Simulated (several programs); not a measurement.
## Sr2SeS (ordering on rocksalt) from semi-empirical methods to plane-wave DFT

Sr2SeS, ordered on the rocksalt lattice (P4/mmm) with 4 atoms a cell, relaxed with r2SCAN in the unnamed code, was computed with several methods. The symmetry is P4/mmm (No. 123, tetragonal); conventional cell a = 4.358 Å, c = 6.163 Å, 29.26 Å³ an atom. S is surrounded by 6 Sr at 3.08 Å; Sr is surrounded by 4 Se at 3.08 Å and 2 S at 3.08 Å; Se is surrounded by 6 Sr at 3.08 Å; Sr is surrounded by 4 S at 3.08 Å and 2 Se at 3.08 Å. The calculation is spin-unpolarised, and the structure need not be a phase that has been made.

```cif
data_structure
_symmetry_space_group_name_H-M 'P 1'
_symmetry_Int_Tables_number 1
_cell_length_a 4.3576
_cell_length_b 4.3576
_cell_length_c 6.1629
_cell_angle_alpha 90.000
_cell_angle_beta 90.000
_cell_angle_gamma 90.000
_cell_volume 117.02
loop_
_atom_site_label
_atom_site_type_symbol
_atom_site_fract_x
_atom_site_fract_y
_atom_site_fract_z
_atom_site_occupancy
S1 S 0.00000 0.00000 0.00000 1
Sr1 Sr 0.00000 0.00000 0.50000 1
Se1 Se 0.50000 0.50000 0.50000 1
Sr2 Sr 0.50000 0.50000 0.00000 1
```

Gaps and times are for a single point on this cell; volume and bulk modulus come from each method's own relaxation or energy curve at fixed shape, which is too stiff where a cell has free coordinates or axes. Times are rough, from shared hosts (Arm Neoverse V1; Arm Neoverse V2), and each method has its own mesh and cell size. A dagger marks a closed or tiny gap in a crystal that DFT finds insulating: a failure of the method or a wrong SCF state. A double dagger marks a value from a curve with shape and coordinates held. PM6 (MOPAC), PM7 (MOPAC), GFN1-xTB (tblite), GFN2-xTB (tblite) treat a cluster of cells at its zone centre, which samples few k points: where these miss a band edge, the gap comes out too large for that reason alone. Gaps from k meshes are read at a limited set of points (mesh, symmetry points, PBE's band edges), so each method's own least gap may be somewhat smaller. xTB and the PM methods were fitted mostly to molecules, and can miss a solid's gap by electronvolts. Minimal bases can be far off for gaps. Times of the plane-wave ladder aren't listed, since it ran on unlike processors and cards. GLLB-SC's gap includes the derivative discontinuity. G0W0 is at finite bands, cutoff and mesh. d marks a direct gap, i an indirect one (no mark: not told apart), a dash a value that wasn't computed or didn't pass its checks.

```tsv
method	kind	gap (eV)	own volume (Å³/atom)	bulk modulus (GPa)	atoms computed	processor time
light PBE (260 eV and a coarse mesh)	light plane-wave	2.28 i	–	–	4	1.1 s
PM7 (MOPAC)	semi-empirical	6.66	–	–	cluster	–
PM6 (MOPAC)	semi-empirical	1.36	–	–	cluster	–
GFN1-xTB (tblite)	tight binding	2.78	–	–	cluster	–
GFN2-xTB (tblite)	tight binding	0.04†	31.80‡	10‡	cluster	–
PBE	semilocal	2.35 d	29.54	45‡	4	–
PBE/SZV (CP2K)	small basis	0.39 d	–	–	4	–
PBE/DZVP (CP2K)	small basis	2.73 d	29.70‡	45‡	4	–
r2SCAN	semilocal	2.78 d	29.26	48‡	4	–
GLLB-SC (GPAW)	model potential	4.67	–	–	4	–
PBE+SOC	semilocal	2.25 d	–	–	4	–
PBE/single zeta (GPAW)	small basis	2.48 d	–	–	4	–
HSE06	hybrid	3.26 d	–	–	4	–
PBE0	hybrid	3.94 d	–	–	4	–
G0W0@r2SCAN (140 eV screening cutoff)	many-body	3.96	–	–	4	–
G0W0@HSE06 (140 eV screening cutoff)	many-body	4.15	–	–	4	–
G0W0@PBE (210 eV screening cutoff)	many-body	3.78	–	–	4	–
```

Against HSE06 (3.26 eV) and with closed or daggered gaps left aside, the nearest gap at the points sampled is that of r2SCAN (-0.48 eV) and the farthest that of PM7 (MOPAC) (+3.40 eV). HSE06 is only a yardstick of convenience, and nearness to it can be luck.

Volumes against r2SCAN's: PBE +1.0 %.

Only the rows marked +SOC include spin-orbit coupling.
